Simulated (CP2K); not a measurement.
# PM3 run of InSiNH6 (SMILES N[SiH2][InH2])

What is the energy change on altering one bond length of InSiNH6 at PM3? 

Program for the calculation: CP2K 2026.2.

4 further runs of the same task are left out: 4 set aside as unsound or not needed. Runs told in other sessions of the task aren't counted.

### Step 1. The structure to begin with

The species is InSiNH6 (9 atoms), meant as a singlet with charge 0. SMILES: `N[SiH2][InH2]`. The coordinates come from a PBE0-D4/def2-TZVP relaxation. This is one conformer, not always the lowest.

Bond lengths: N1–Si2 1.729 Å, Si2–In3 2.572 Å, N1–H4 1.007 Å, N1–H5 1.008 Å, Si2–H6 1.491 Å, Si2–H7 1.501 Å, In3–H8 1.735 Å, In3–H9 1.730 Å. Some angles: N1–Si2–In3 109.0°, N1–Si2–H6 107.5°, N1–Si2–H7 115.0°, In3–Si2–H6 111.6°, In3–Si2–H7 108.8°, Si2–N1–H4 119.3°, Si2–N1–H5 120.1°, Si2–In3–H8 120.6°, Si2–In3–H9 122.7°, H6–Si2–H7 104.9°.

### Step 2. A single-point energy at PM3

The input, molecule.inp:

```
&FORCE_EVAL
    METHOD Quickstep
    &DFT
        CHARGE 0
        MULTIPLICITY 1
        ! Quickstep
        &QS
            METHOD PM3
            EPS_DEFAULT 1.0E-10
            &SE
                &COULOMB
                    CUTOFF [angstrom] 50
                    RC_RANGE [angstrom] 0
                &END
                &EXCHANGE
                    CUTOFF [angstrom] 50
                    RC_RANGE [angstrom] 0
                &END
            &END
        &END
        &POISSON
            PERIODIC NONE
            POISSON_SOLVER ANALYTIC
        &END
        ! SCF settings
        &SCF
            SCF_GUESS ATOMIC
            EPS_SCF 1.0E-07
            MAX_SCF 80
            ADDED_MOS 2
            &DIAGONALIZATION
                ALGORITHM STANDARD
            &END
            &MIXING
                METHOD DIRECT_P_MIXING
                ALPHA 0.4
            &END
        &END
        &PRINT
            &MOMENTS
                PERIODIC F
                REFERENCE COM
                MAX_MOMENT 1
            &END
            &MO ON
                ENERGIES T
                OCCUPATION_NUMBERS T
                NDIGITS 6
                &EACH
                    QS_SCF 0
                &END
                ADD_LAST NUMERIC
            &END
            &HIRSHFELD OFF
            &END
        &END
    &END
    &SUBSYS
        ! box in angstrom
        &CELL
            ABC [angstrom] 10.9 12.8 13
            PERIODIC NONE
        &END
        &COORD
            UNIT bohr
            N     -1.6846908     1.1175840    -2.5254300
            Si     0.7063796     1.4059562    -0.3187968
            In     0.5049348    -2.3723622     2.7327329
            H     -2.0703839    -0.5937519    -3.2628011
            H     -1.9571893     2.4868796    -3.8219711
            H      0.3212534     3.8484273     1.0302787
            H      3.3238393     1.5724411    -1.3997201
            H     -1.0416170    -5.1340079     1.8744193
            H      1.8974740    -2.3313551     5.6910992
        &END
        &TOPOLOGY
            &CENTER_COORDINATES
            &END
        &END
    &END
&END

&GLOBAL
    PROJECT_NAME molecule
    RUN_TYPE ENERGY
    PRINT_LEVEL MEDIUM
&END
```

The run is started by

```sh
OMP_NUM_THREADS=1 cp2k.psmp -i molecule.inp -o molecule.out
```

What it wrote:

```text
CP2K| version string:                                       CP2K version 2026.2
[...]
 GLOBAL| Method name                                                        CP2K
[...]
 GLOBAL| Run type                                                         ENERGY
[...]
                             - Atoms:                                          9
[...]
                             - Spherical basis functions:                     18
[...]
 Number of electrons:                                                         18
[...]
     1 P_Mix/Diag. 0.40E+00    0.0     0.76346987       -10.1604128087 -1.02E+01
[...]
    23 DIIS/Diag.  0.29E-07    0.0     0.00000010       -13.9729300408 -3.20E-14
  *** SCF run converged in    23 steps ***
  Core-core repulsion energy [eV]:                            661.30201928904955
  Core Hamiltonian energy [eV]:                              -548.17562124396898
  Two-electron integral energy [eV]:                         -986.69832197312996
  Electronic energy [eV]:                                   -1041.52478223053390
  Total energy [eV]:                                         -380.22276294148446
  Atomic reference energy [eV]:                               381.48859690397080
  Heat of formation [kcal/mol]:                                29.19082695194221
[...]
 SE_DIPOLE| Moment [Debye]         -0.38367422      -1.05103378       1.88063792
 SE_DIPOLE| Derivative [a.u.]       0.00000000       0.00000000       0.00000000
 ENERGY| Total FORCE_EVAL ( QS ) energy [hartree]            -13.972930040817229
[...]
```

It took 0.95 s on 1 thread of Intel Xeon 6975P-C (Granite Rapids), shared host; peak memory 0.19 GiB.

### Step 3. The distorted shape

The input, gas.inp:

```
&GLOBAL
 PROJECT_NAME gas
 RUN_TYPE ENERGY
 PRINT_LEVEL MEDIUM
&END GLOBAL

&FORCE_EVAL
 METHOD Quickstep
 &DFT
  &QS
   METHOD PM3
   EPS_DEFAULT 1.0E-10
   &SE
    &COULOMB
     CUTOFF [angstrom] 50
     RC_RANGE [angstrom] 0
    &END COULOMB
    &EXCHANGE
     CUTOFF [angstrom] 50
     RC_RANGE [angstrom] 0
    &END EXCHANGE
   &END SE
  &END QS
  &POISSON
   PERIODIC NONE
   POISSON_SOLVER ANALYTIC
  &END POISSON
  &SCF
   SCF_GUESS ATOMIC
   EPS_SCF 1.0E-07
   MAX_SCF 80
   ADDED_MOS 2
   &DIAGONALIZATION
    ALGORITHM STANDARD
   &END DIAGONALIZATION
   &MIXING
    METHOD DIRECT_P_MIXING
    ALPHA 0.4
   &END MIXING
  &END SCF
  &PRINT
   &MOMENTS
    PERIODIC F
    REFERENCE COM
    MAX_MOMENT 1
   &END MOMENTS
   &MO ON
    ENERGIES T
    OCCUPATION_NUMBERS T
    NDIGITS 6
    &EACH
     QS_SCF 0
    &END EACH
    ADD_LAST NUMERIC
   &END MO
   &HIRSHFELD OFF
   &END HIRSHFELD
  &END PRINT
 &END DFT
 &SUBSYS
  &CELL
   ABC 11 12.8 13.2
   PERIODIC NONE
  &END CELL
  &COORD
   UNIT bohr
   N     -2.0433476     1.0743282    -2.8564212
   Si     0.7063796     1.4059562    -0.3187968
   In     0.5049348    -2.3723622     2.7327329
   H     -2.4290407    -0.6370078    -3.5937923
   H     -2.3158461     2.4436237    -4.1529623
   H      0.3212534     3.8484273     1.0302787
   H      3.3238393     1.5724411    -1.3997201
   H     -1.0416170    -5.1340079     1.8744193
   H      1.8974740    -2.3313551     5.6910992
  &END COORD
  &TOPOLOGY
   &CENTER_COORDINATES
   &END CENTER_COORDINATES
  &END TOPOLOGY
 &END SUBSYS
&END FORCE_EVAL
```

The run is started by

```sh
OMP_NUM_THREADS=1 cp2k.psmp -i gas.inp > gas.out 2>&1
```

What it wrote:

```text
CP2K| version string:                                       CP2K version 2026.2
[...]
 GLOBAL| Method name                                                        CP2K
[...]
 GLOBAL| Run type                                                         ENERGY
[...]
                             - Atoms:                                          9
[...]
                             - Spherical basis functions:                     18
[...]
 Number of electrons:                                                         18
[...]
     1 P_Mix/Diag. 0.40E+00    0.0     0.77867955       -10.2191253110 -1.02E+01
[...]
    25 DIIS/Diag.  0.35E-07    0.0     0.00000003       -13.9569230679 -1.78E-14
  *** SCF run converged in    25 steps ***
  Core-core repulsion energy [eV]:                            641.54951426712068
  Core Hamiltonian energy [eV]:                              -545.94756965684257
  Two-electron integral energy [eV]:                         -950.77827133482390
  Electronic energy [eV]:                                   -1021.33670532425435
  Total energy [eV]:                                         -379.78719105713384
  Atomic reference energy [eV]:                               381.48859690397080
  Heat of formation [kcal/mol]:                                39.23535402106590
[...]
 SE_DIPOLE| Moment [Debye]         -0.77470071      -0.98196900       1.63387550
 SE_DIPOLE| Derivative [a.u.]       0.00000000       0.00000000       0.00000000
 ENERGY| Total FORCE_EVAL ( QS ) energy [hartree]            -13.956923067902999
[...]
```

Wall time 0.85 s (1 thread of Intel Xeon 6975P-C (Granite Rapids), shared host); peak memory 0.19 GiB.

### Step 4. Summary of results

Level: PM3.

| quantity | value |
| --- | --- |
| first shape: total energy | -13.97293 Eh |
| first shape: dipole moment | 2.19 D |
| first shape: HOMO energy | -8.80 eV |
| first shape: LUMO energy | -2.97 eV |
| first shape: HOMO–LUMO gap | 5.83 eV |
| first shape: heat of formation | 29.2 kcal/mol |
| distorted shape: total energy | -13.95692 Eh |
| distorted shape: dipole moment | 2.06 D |
| distorted shape: HOMO energy | -8.86 eV |
| distorted shape: LUMO energy | -3.03 eV |
| distorted shape: HOMO–LUMO gap | 5.83 eV |
| distorted shape: heat of formation | 39.2 kcal/mol |
| energy change with the N1–Si2 bond stretched from 1.729 to 1.988 Å | 0.436 eV |

What this shows: With the N1–Si2 bond stretched from 1.729 to 1.988 Å the energy rises by 0.44 eV (10.0 kcal/mol). The first shape isn't relaxed at this level, so the change isn't measured from a minimum.
